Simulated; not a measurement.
# Y: from a guess to a relaxed structure, part 2 of 3

Aim: relax a trial structure of Y and see where it ends.

DFT PBE, scalar-relativistic, plane waves, PAW. Earlier steps stand in the parts before.

## Step 3: A loose first relaxation

input.yaml reads:

```yaml
crystal:
  lattice:
    - [5.85014, 0.0, 0.0]
    - [-2.92507, 5.06637, 0.0]
    - [0.0, 0.0, 14.0]
  atoms:
    - { symbol: "Y", position: [0.5, 0.0, 0.5] }
    - { symbol: "Y", position: [0.0, 0.5, 0.5] }
    - { symbol: "Y", position: [0.5, 0.5, 0.5] }
  periodic: [true, true, false]
basis:
  ecutwfc: 420
kpoints:
  mp_grid: { grid: [3, 3, 1] }
hamiltonian:
  xc: pbe
scf:
  occupations: { method: gaussian, width: 0.1 }
  lower_state_search: "off"
output:
  forces: true
  stress: true
  eigenvalues: true
relax:
  adjacent_minimum: "off"
  f_tol: 0.04
  max_steps: 70
  cell: { stress_2d_tol: 0.16 }
```

The run is started by

```
dft run input.yaml --threads 1 --pin off --max-ram 2560MiB --backend cpu --events-out ev --progress --plain --runs-dir out
```

The log of the run:

```text
Warning: crystal.periodic: the lattice vector that does not repeat stood 0.000° off the slab's normal, 14.000 Å along it as the deck builds it. The run solves the slab on a vector along the normal, 23.800 Å long, with every atom where it was (on the deck's vector they left 14.00 Å outside them, and the widest stretch free of ions among them is 0.00 Å). A fractional position that the run reports is one of the run's cell, which starts as this one, and not of the deck's: it goes into a deck with that cell's vectors. The slab on that cell runs as it stands in a deck that lists each atom with its symbol and moment, types crystal.periodic and leaves out crystal.checkpoint, crystal.saddle_side, crystal.structure_sha256, crystal.space_group, crystal.setting, crystal.reduce_to_primitive, crystal.supercell, crystal.defects and each atom's wyckoff. Where those keys changed the vectors of the plane, lay the indices of each lattice_plane and lattice_line anew on these rows. Along the normal they count this vector already. An outside_sphere can name other atoms there (type this run's as sites). In the order of the run's atom list the slab is: crystal.lattice: [[5.85014, 0.0, 0.0], [-2.92507, 5.06637, 0.0], [0.0, -0.0, 23.8]]; position: [0.5, 0.0, 0.29411764705882354]; position: [0.0, 0.5, 0.29411764705882354]; position: [0.5, 0.5, 0.29411764705882354];
Warning: RAYON_NUM_THREADS=1 ignored (pool sized by the plan → 1); use --threads N
crystal.periodic: the lattice vector that does not repeat stood 0.000° off the slab's normal, 14.000 Å along it as the deck builds it. The run solves the slab on a vector along the normal, 23.800 Å long, with every atom where it was (on the deck's vector they left 14.00 Å outside them, and the widest stretch free of ions among them is 0.00 Å). A fractional position that the run reports is one of the run's cell, which starts as this one, and not of the deck's: it goes into a deck with that cell's vectors. The slab on that cell runs as it stands in a deck that lists each atom with its symbol and moment, types crystal.periodic and leaves out crystal.checkpoint, crystal.saddle_side, crystal.structure_sha256, crystal.space_group, crystal.setting, crystal.reduce_to_primitive, crystal.supercell, crystal.defects and each atom's wyckoff. Where those keys changed the vectors of the plane, lay the indices of each lattice_plane and lattice_line anew on these rows. Along the normal they count this vector already. An outside_sphere can name other atoms there (type this run's as sites). In the order of the run's atom list the slab is: crystal.lattice: [[5.85014, 0.0, 0.0], [-2.92507, 5.06637, 0.0], [0.0, -0.0, 23.8]]; position: [0.5, 0.0, 0.29411764705882354]; position: [0.0, 0.5, 0.29411764705882354]; position: [0.5, 0.5, 0.29411764705882354];
Engine: dft, x86_64-unknown-linux-gnu
Pseudopotentials: kind: paw
Pseudopotential: Y, paw, valence charge 11, recommended cutoff 420 eV (normal), Y.paw
Functional definition: PBE
  parameter kappa = 0.804
  parameter beta = 0.06672455060314922
  exchange = pbe_x(kappa = kappa, mu = beta*pi^2/3)
  correlation = pbe_c(beta = beta)
Crystal: 3 atoms, lattice volume = 705.408 Å³
Basis set: ecut = 420 eV, 13759 PW (Γ), exchange–correlation on 80×80×320 points (8 copies of the dense FFT grid, shifted against one another)
Bands: 21, of which v1, the nominal top of the filled ones, is band 17 counted from 1 (16 counted from 0)
Symmetry: 24 space group operations
Space group: P6/mmm (ITA 191), of the structure as read, at distance tolerance 8.9e-5 Å
k-points: 3 of 9
Non-local potential: Y, projectors of the file, l = 0: 3, l = 1: 2, l = 2: 2, l = 3: 1
PAW form: soft (Blöchl's): semilocal exchange-correlation on the pseudo side does not see the compensation charge
PAW one-centre angular grid: Y, 590 points (default); XC on 64 Gauss nodes
Initial density: superposition of atomic densities (neutral atoms: chi_scale 0, normalization atom), corrected by the library's trained network
Initial wavefunctions: pseudopotential atomic-orbital guess
Functional: x = pbe(κ = 0.804, μ = 0.2195149727645171), c = pbe(β = 0.06672455060314922)
SCF iter   1: F=—  HF=-11538.932711 eV  |F-HF|=—  |Δ(HF+E_count)|=         —  Δρ=3.28e-3  dr2=1.73e-1  ethr=1.77e-3  ⟨swp⟩=9.3  Hψ=380  notcnv=0
preconditioner: auto → LDOS  [insulator: Δε(μ)=0.157 eV  Ē_g=1.476 eV  σ=0.100 eV  W_gap=0.72  n_scr=66 (ndim 8)  ℏωp=4.2 eV  f_vac=0.752  D(μ)=3.84/eV (n_scr^D=6)  ε∞_Penn≈9.1  β→1.0]
SCF iter   2: F=—  HF=-11538.935431 eV  |F-HF|=—  |Δ(HF+E_count)|=   2.72e-3  Δρ=2.26e-3  dr2=6.22e-2  ethr=5.25e-4  ⟨swp⟩=3.3  Hψ=152  notcnv=0
SCF iter   3: F=—  HF=-11538.926800 eV  |F-HF|=—  |Δ(HF+E_count)|=   8.63e-3  Δρ=7.03e-4  dr2=8.18e-3  ethr=1.88e-4  ⟨swp⟩=3.7  Hψ=140  notcnv=0
SCF iter   4: F=—  HF=-11538.927311 eV  |F-HF|=—  |Δ(HF+E_count)|=   5.11e-4  Δρ=1.62e-4  dr2=4.52e-4  ethr=2.48e-5  ⟨swp⟩=3.0  Hψ=111  notcnv=0
SCF iter   5: F=—  HF=-11538.927470 eV  |F-HF|=—  |Δ(HF+E_count)|=   1.59e-4  Δρ=5.18e-5  dr2=2.41e-5  ethr=1.37e-6  ⟨swp⟩=3.7  Hψ=142  notcnv=0
SCF iter   6: F=—  HF=-11538.927522 eV  |F-HF|=—  |Δ(HF+E_count)|=   5.18e-5  Δρ=1.25e-5  dr2=2.92e-6  ethr=7.31e-8  ⟨swp⟩=3.7  Hψ=154  notcnv=0
SCF iter   7: F=—  HF=-11538.927525 eV  |F-HF|=—  |Δ(HF+E_count)|=   3.53e-6  Δρ=3.61e-6  dr2=1.76e-7  ethr=8.84e-9  ⟨swp⟩=3.0  Hψ=93  notcnv=0
SCF iter   8: F=-11538.927526 eV  HF=-11538.927526 eV  |F-HF|=9.36e-9  |Δ(HF+E_count)|=   3.50e-7  Δρ=9.63e-7  dr2=8.81e-9  ethr=3.03e-10  ⟨swp⟩=10.7  Hψ=363  notcnv=0
SCF 1 converged in 8 iterations: F = -11538.927526 eV  dr2 = 8.81e-9
relax step   1: F+E_penalty+E_count = -11538.92752573 eV  Δ(F+E_penalty+E_count) = +0.000e0 eV  max|allowed force component| = 1.192e-29 eV/Å  Δτ_max = 0.0000 Å  P = +4.213 N/m  Ω = 705.408 Å³  fix = [c, alpha, beta]  reactions: c +0.000 N/m  (8 SCF iters, dr2 threshold 1.00e-7 eV, accepted)
Crystal: 3 atoms, lattice volume = 775.861 Å³
Basis set: ecut = 420 eV, 15073 PW (Γ), exchange–correlation on 80×80×320 points (8 copies of the dense FFT grid, shifted against one another)
Initial density: handed on by an earlier stage of this run
Initial wavefunctions: those handed on with the density
iter 1 solved again at ethr=9.37e-4 eV; its pass at ethr=3.10e-3 eV (dr2=3.09e-1 eV) is discarded
SCF iter   1: F=—  HF=-11539.539064 eV  |F-HF|=—  |Δ(HF+E_count)|=         —  Δρ=3.18e-3  dr2=3.11e-1  ethr=9.37e-4  ⟨swp⟩=1.7  Hψ=486  notcnv=0
preconditioner: auto → LDOS  [metal: Δε(μ)=0.093 eV  Ē_g=1.372 eV  σ=0.100 eV  W_gap=0.48  n_scr=66 (ndim 8)  ℏωp=4.0 eV  f_vac=0.752  D(μ)=11.24/eV (n_scr^D=66)  β→1.0]
SCF iter   2: F=—  HF=-11539.448531 eV  |F-HF|=—  |Δ(HF+E_count)|=   9.05e-2  Δρ=2.25e-3  dr2=4.71e-2  ethr=9.37e-4  ⟨swp⟩=3.0  Hψ=100  notcnv=0
SCF iter   3: F=—  HF=-11539.468061 eV  |F-HF|=—  |Δ(HF+E_count)|=   1.95e-2  Δρ=4.88e-4  dr2=5.81e-3  ethr=1.43e-4  ⟨swp⟩=3.7  Hψ=140  notcnv=0
SCF iter   4: F=—  HF=-11539.468932 eV  |F-HF|=—  |Δ(HF+E_count)|=   8.71e-4  Δρ=1.62e-4  dr2=6.69e-4  ethr=1.76e-5  ⟨swp⟩=2.3  Hψ=81  notcnv=0
SCF iter   5: F=—  HF=-11539.468980 eV  |F-HF|=—  |Δ(HF+E_count)|=   4.77e-5  Δρ=5.72e-5  dr2=6.07e-5  ethr=2.03e-6  ⟨swp⟩=3.0  Hψ=110  notcnv=0
SCF iter   6: F=—  HF=-11539.469058 eV  |F-HF|=—  |Δ(HF+E_count)|=   7.82e-5  Δρ=1.90e-5  dr2=3.88e-6  ethr=1.84e-7  ⟨swp⟩=3.3  Hψ=127  notcnv=0
iter 7 did not close the SCF: its close was put off until two iterations running show no level that it waits for move by more than its bar (scf_convergence_deferred on its scf_iter line)
SCF iter   7: F=-11539.469066 eV  HF=-11539.469066 eV  |F-HF|=6.68e-7  |Δ(HF+E_count)|=   7.43e-6  Δρ=6.36e-6  dr2=1.71e-7  ethr=9.09e-10  ⟨swp⟩=9.0  Hψ=426  notcnv=0
SCF iter   8: F=-11539.469066 eV  HF=-11539.469066 eV  |F-HF|=3.68e-8  |Δ(HF+E_count)|=   6.75e-7  Δρ=1.26e-6  dr2=1.18e-8  ethr=5.17e-10  ⟨swp⟩=3.3  Hψ=277  notcnv=0
SCF 2 converged in 8 iterations: F = -11539.469066 eV  dr2 = 1.18e-8
relax step   2: F+E_penalty+E_count = -11539.46906630 eV  Δ(F+E_penalty+E_count) = -5.415e-1 eV  max|allowed force component| = 5.540e-29 eV/Å  Δτ_max = 0.0000 Å  P = +1.902 N/m  Ω = 775.861 Å³  energy of the carried Pulay correction = -1.836e-4 eV  fix = [c, alpha, beta]  reactions: c +0.000 N/m  (8 SCF iters, dr2 threshold 3.00e-7 eV, accepted)
Crystal: 3 atoms, lattice volume = 842.111 Å³
Basis set: ecut = 420 eV, 16507 PW (Γ), exchange–correlation on 80×80×320 points (8 copies of the dense FFT grid, shifted against one another)
iter 1 solved again at ethr=3.94e-4 eV; its pass at ethr=3.10e-3 eV (dr2=1.30e-1 eV) is discarded
SCF iter   1: F=—  HF=-11539.723258 eV  |F-HF|=—  |Δ(HF+E_count)|=         —  Δρ=2.16e-3  dr2=1.36e-1  ethr=3.94e-4  ⟨swp⟩=1.7  Hψ=478  notcnv=0
preconditioner: auto → LDOS  [metal: Δε(μ)=0.085 eV  Ē_g=1.353 eV  σ=0.100 eV  W_gap=0.45  n_scr=66 (ndim 8)  ℏωp=3.8 eV  f_vac=0.752  D(μ)=14.11/eV (n_scr^D=78)  β→1.0]
SCF iter   2: F=—  HF=-11539.678694 eV  |F-HF|=—  |Δ(HF+E_count)|=   4.46e-2  Δρ=1.15e-3  dr2=8.82e-3  ethr=3.94e-4  ⟨swp⟩=2.3  Hψ=92  notcnv=0
SCF iter   3: F=—  HF=-11539.690196 eV  |F-HF|=—  |Δ(HF+E_count)|=   1.15e-2  Δρ=3.74e-4  dr2=2.78e-3  ethr=2.67e-5  ⟨swp⟩=3.3  Hψ=140  notcnv=0
SCF iter   4: F=—  HF=-11539.690377 eV  |F-HF|=—  |Δ(HF+E_count)|=   1.81e-4  Δρ=1.20e-4  dr2=2.25e-4  ethr=8.43e-6  ⟨swp⟩=2.3  Hψ=77  notcnv=0
SCF iter   5: F=—  HF=-11539.690545 eV  |F-HF|=—  |Δ(HF+E_count)|=   1.68e-4  Δρ=3.47e-5  dr2=1.62e-5  ethr=6.81e-7  ⟨swp⟩=3.3  Hψ=103  notcnv=0
SCF iter   6: F=—  HF=-11539.690555 eV  |F-HF|=—  |Δ(HF+E_count)|=   1.03e-5  Δρ=1.31e-5  dr2=1.29e-6  ethr=4.90e-8  ⟨swp⟩=2.7  Hψ=103  notcnv=0
SCF iter   7: F=-11539.690560 eV  HF=-11539.690560 eV  |F-HF|=3.15e-7  |Δ(HF+E_count)|=   4.53e-6  Δρ=3.27e-6  dr2=3.87e-8  ethr=9.09e-10  ⟨swp⟩=12.3  Hψ=360  notcnv=0
SCF 3 converged in 7 iterations: F = -11539.690560 eV  dr2 = 3.87e-8
relax step   3: F+E_penalty+E_count = -11539.69055997 eV  Δ(F+E_penalty+E_count) = -2.215e-1 eV  max|allowed force component| = 3.927e-29 eV/Å  Δτ_max = 0.0000 Å  P = +0.702 N/m  Ω = 842.111 Å³  energy of the carried Pulay correction = -3.326e-4 eV  fix = [c, alpha, beta]  reactions: c +0.000 N/m  (7 SCF iters, dr2 threshold 3.00e-7 eV, accepted)
Crystal: 3 atoms, lattice volume = 884.843 Å³
Basis set: ecut = 420 eV, 17191 PW (Γ), exchange–correlation on 80×80×320 points (8 copies of the dense FFT grid, shifted against one another)
iter 1 solved again at ethr=1.63e-4 eV; its pass at ethr=3.10e-3 eV (dr2=5.36e-2 eV) is discarded
SCF iter   1: F=—  HF=-11539.746912 eV  |F-HF|=—  |Δ(HF+E_count)|=         —  Δρ=1.34e-3  dr2=5.40e-2  ethr=1.63e-4  ⟨swp⟩=2.0  Hψ=453  notcnv=0
preconditioner: auto → LDOS  [metal: Δε(μ)=0.025 eV  Ē_g=1.331 eV  σ=0.100 eV  W_gap=0.14  n_scr=64 (ndim 8)  ℏωp=3.7 eV  f_vac=0.752  D(μ)=12.84/eV (n_scr^D=66)  β→1.0]
SCF iter   2: F=—  HF=-11539.729814 eV  |F-HF|=—  |Δ(HF+E_count)|=   1.71e-2  Δρ=7.40e-4  dr2=6.92e-3  ethr=1.63e-4  ⟨swp⟩=2.0  Hψ=82  notcnv=0
SCF iter   3: F=—  HF=-11539.732822 eV  |F-HF|=—  |Δ(HF+E_count)|=   3.01e-3  Δρ=3.29e-4  dr2=2.11e-3  ethr=2.10e-5  ⟨swp⟩=2.3  Hψ=95  notcnv=0
SCF iter   4: F=—  HF=-11539.732851 eV  |F-HF|=—  |Δ(HF+E_count)|=   2.86e-5  Δρ=1.06e-4  dr2=1.88e-4  ethr=6.40e-6  ⟨swp⟩=2.7  Hψ=105  notcnv=0
SCF iter   5: F=—  HF=-11539.732992 eV  |F-HF|=—  |Δ(HF+E_count)|=   1.41e-4  Δρ=2.76e-5  dr2=8.56e-6  ethr=5.69e-7  ⟨swp⟩=2.3  Hψ=89  notcnv=0
SCF iter   6: F=—  HF=-11539.733005 eV  |F-HF|=—  |Δ(HF+E_count)|=   1.29e-5  Δρ=1.08e-5  dr2=7.33e-7  ethr=2.59e-8  ⟨swp⟩=3.0  Hψ=125  notcnv=0
SCF iter   7: F=-11539.733007 eV  HF=-11539.733006 eV  |F-HF|=2.07e-7  |Δ(HF+E_count)|=   1.57e-6  Δρ=2.93e-6  dr2=5.00e-8  ethr=9.09e-10  ⟨swp⟩=11.3  Hψ=361  notcnv=0
SCF 4 converged in 7 iterations: F = -11539.733007 eV  dr2 = 5.00e-8
relax step   4: F+E_penalty+E_count = -11539.73300651 eV  Δ(F+E_penalty+E_count) = -4.245e-2 eV  max|allowed force component| = 4.067e-29 eV/Å  Δτ_max = 0.0000 Å  P = +0.080 N/m  Ω = 884.843 Å³  energy of the carried Pulay correction = -4.187e-4 eV  fix = [c, alpha, beta]  reactions: c +0.000 N/m  (7 SCF iters, dr2 threshold 3.00e-7 eV, accepted)
Basis set: ecut = 420 eV, 17191 PW (Γ), exchange–correlation on 90×90×320 points (8 copies of the dense FFT grid, shifted against one another)
Initial wavefunctions: pseudopotential atomic-orbital guess (no wavefunctions were taken with the density)
iter 1 solved again at ethr=1.18e-6 eV; its pass at ethr=3.10e-3 eV (dr2=3.89e-4 eV) is discarded
SCF iter   1: F=—  HF=-11539.734019 eV  |F-HF|=—  |Δ(HF+E_count)|=         —  Δρ=3.31e-5  dr2=1.28e-6  ethr=1.18e-6  ⟨swp⟩=4.7  Hψ=601  notcnv=0
eigensolver tolerance schedule: the retry pair's looser diagonalisation over-reported the residual by 302.83 of it (diagonalisation noise at 0.13 of the residual, at the tolerance the schedule requests for it); recorded, not acted on — ethr = c·dr2/N_el stays at c = 1.0e-1
preconditioner: auto → LDOS  [metal: Δε(μ)=0.034 eV  Ē_g=1.348 eV  σ=0.100 eV  W_gap=0.19  n_scr=64 (ndim 8)  ℏωp=3.7 eV  f_vac=0.750  D(μ)=12.24/eV (n_scr^D=64)  β→1.0]
SCF iter   2: F=—  HF=-11539.733985 eV  |F-HF|=—  |Δ(HF+E_count)|=   3.49e-5  Δρ=3.60e-6  dr2=7.97e-8  ethr=3.88e-9  ⟨swp⟩=5.3  Hψ=198  notcnv=0
SCF iter   3: F=—  HF=-11539.733985 eV  |F-HF|=—  |Δ(HF+E_count)|=   1.68e-8  Δρ=8.65e-7  dr2=6.01e-9  ethr=2.41e-10  ⟨swp⟩=2.7  Hψ=117  notcnv=0
SCF iter   4: F=—  HF=-11539.733985 eV  |F-HF|=—  |Δ(HF+E_count)|=   3.07e-8  Δρ=2.31e-7  dr2=1.73e-9  ethr=1.82e-11  ⟨swp⟩=4.0  Hψ=173  notcnv=0
SCF iter   5: F=—  HF=-11539.733985 eV  |F-HF|=—  |Δ(HF+E_count)|=   1.60e-9  Δρ=1.84e-7  dr2=3.08e-10  ethr=1.00e-12  ⟨swp⟩=7.0  Hψ=342  notcnv=0
SCF iter   6: F=-11539.733985 eV  HF=-11539.733985 eV  |F-HF|=4.33e-10  |Δ(HF+E_count)|=   4.91e-9  Δρ=3.41e-8  dr2=2.27e-11  ethr=1.00e-12  ⟨swp⟩=5.0  Hψ=219  notcnv=0
SCF 5 converged in 6 iterations: F = -11539.733985 eV  dr2 = 2.27e-11
relax step   5: F+E_penalty+E_count = -11539.73398458 eV  Δ(F+E_penalty+E_count) = -9.781e-4 eV  max|allowed force component| = 6.451e-29 eV/Å  Δτ_max = 0.0000 Å  P = +0.088 N/m  Ω = 884.843 Å³  fix = [c, alpha, beta]  reactions: c +0.000 N/m  stress off target by 8.77e-2 N/m on what of the cell is left free  SCF on the basis re-selected at this cell (its energy is not comparable with the rows above)  (6 SCF iters)
basis re-selected at this cell: Δ(F+E_penalty+E_count) = -9.781e-4 eV, ΔP = +0.008 N/m vs the last step (what re-selecting the basis moved, of the pressure what is left beyond the Pulay correction that the steps carried, after the strain that the cell walked since its last selection, with what the two solves' SCF thresholds leave and, on support functions, any second-order correction that the steps lacked; it is no measure of the basis error at this ecutwfc). The dense FFT grid was sized anew with the basis: this SCF ran on 45×45×160 points, the steps before it on 40×40×160, so part of this shift can come from that change (see relax.cell in the input reference). This SCF's stress stands 8.77e-2 N/m from its target on what of the cell is left free (relax.cell.stress_2d_tol is 1.60e-1 N/m) and its largest allowed force component is 6.45e-29 eV/Å (relax.f_tol is 4.00e-2 eV/Å): within both
SCF converged after 6 iterations
Free energy (F): -11539.733985 eV
Harris-Foulkes:  -11539.733985 eV  (|F-HF|=4.33e-10)
Internal energy: -11539.672772 eV  (E = F + TS)
E sigma→0 (E₀):  -11539.703378 eV
Entropy (-TS):   -0.061212 eV (-20.404 meV/atom)
Fermi energy:    -3.031910 eV
--- Per-component energies (eV) ---
  E_band       = -790.151979
  E_kinetic    = 911.124300
  E_local      = -16287.694420  (includes V_loc(G=0)·N_el)
  E_nonlocal   = 152.690654
  E_hartree    = 7591.626547
  E_xc         = -514.030325
  E_vxc        = -589.189301  (∫ρ·V_xc dr)
  E_paw        = -8476.457488  (= ΣΔE_a)
  E_vpaw       = -160.336699  (= ΣTr[D̂ρ^β])
  E_aug_tail   = 0.000009  (compensation charges beyond the density's cutoff)
  E_ewald      = 5083.067950
  E_smearing   = -0.061212  (= −TS)
  E_closure    = -0.000000  (closes the sum)
  Σ components = -11539.733985   (vs F -11539.733985, Δ=0.00e0)
--- Forces (eV/Å), atoms counted from 1 ---
  atom   1  Y      0.00000000    -0.00000000     0.00000000
  atom   2  Y     -0.00000000    -0.00000000     0.00000000
  atom   3  Y     -0.00000000     0.00000000     0.00000000
  max |Σ_I F_I| component: 1.18e-28 eV/Å
--- 2D stress c σ (N/m, compression-positive) ---
        0.087742      -0.000000       0.000000
       -0.000000       0.087742       0.000000
        0.000000       0.000000       0.000000
  P = ½ c Tr σ = 0.0877 N/m
--- Band table (eV) ---
  k-point 0: bands = ["-46.4882", "-46.3965", "-46.3965", "-26.7080", "-26.6889", "-26.6323", "-26.6323", "-26.5800", "-26.5800", "-26.2488", "-25.8881", "-25.8881", "-6.2251", "-4.0943", "-3.7842", "-3.6116", "-3.6116", "-2.8593", "-2.8193", "-2.5324", "-2.5324"]
  k-point 1: bands = ["-46.4690", "-46.4160", "-46.3965", "-26.6661", "-26.6483", "-26.6033", "-26.5801", "-26.5341", "-26.5132", "-26.3284", "-26.0872", "-25.9143", "-5.5470", "-3.8993", "-3.4816", "-3.4359", "-3.0272", "-2.8078", "-2.6932", "-2.6082", "-2.3069"]
  k-point 2: bands = ["-46.4426", "-46.4426", "-46.3965", "-26.6348", "-26.6348", "-26.5802", "-26.5697", "-26.4873", "-26.4873", "-26.2672", "-26.2672", "-25.9605", "-4.5104", "-4.5104", "-3.4940", "-3.0613", "-3.0613", "-2.7948", "-2.7101", "-2.4492", "-2.4492"]
--- Relaxed structure (4 steps of the walk, 4 accepted, 1 SCFs on fresh bases) ---
  F+E_penalty+E_count = -11539.73398458 eV   max|allowed force component| = 6.451e-29 eV/Å   (the final SCF, on the basis selected at the relaxed cell)
  cell:  # Å, volume = 884.8427 Å³
    - [6.5520806765403625, 0.0, 0.0]
    - [-3.2760403382701813, 5.674268313529085, 0.0]
    - [0.0, 0.0, 23.8]
  atoms:
    - { symbol: Y, position: [0.5, -2.7032178900864574e-34, 0.29411764705882354] }
    - { symbol: Y, position: [5.551115123125783e-17, 0.5000000000000001, 0.29411764705882354] }
    - { symbol: Y, position: [0.5, 0.5000000000000001, 0.29411764705882354] }
```

It took 67 s on 1 thread of Intel Xeon at 2.50GHz (Skylake/Cascade Lake), shared host; peak memory 0.74 GiB.

Relaxation path:

```
step  energy from step 1 (eV/cell)  largest force component (eV/Å)  area (Å²)
   1                        0.0000                          0.0000     29.639
   2                       -0.5415                          0.0000     32.599
   3                       -0.7630                          0.0000     35.383
   4                       -0.8055                          0.0000     37.178
   5                       -0.8065                          0.0000     37.178
```

Step 1 is the start. The plane-wave basis is chosen anew at step 5, where the geometry repeats and the energy can jump. The program itself set the box along c to 23.8 Å, to cut off the images.

```
                                                 before            after
                                 a (Å)            5.850            6.552
                                 b (Å)            5.850            6.552
                                 γ (°)            120.0            120.0
                        area (Å²/atom)             9.88            12.39
thickness between outermost nuclei (Å)             0.00             0.00
                 shortest distance (Å)            2.925            3.276
                           layer group  p6/mmm (No. 80)  p6/mmm (No. 80)
```

(Continued in part 3 of 3.)
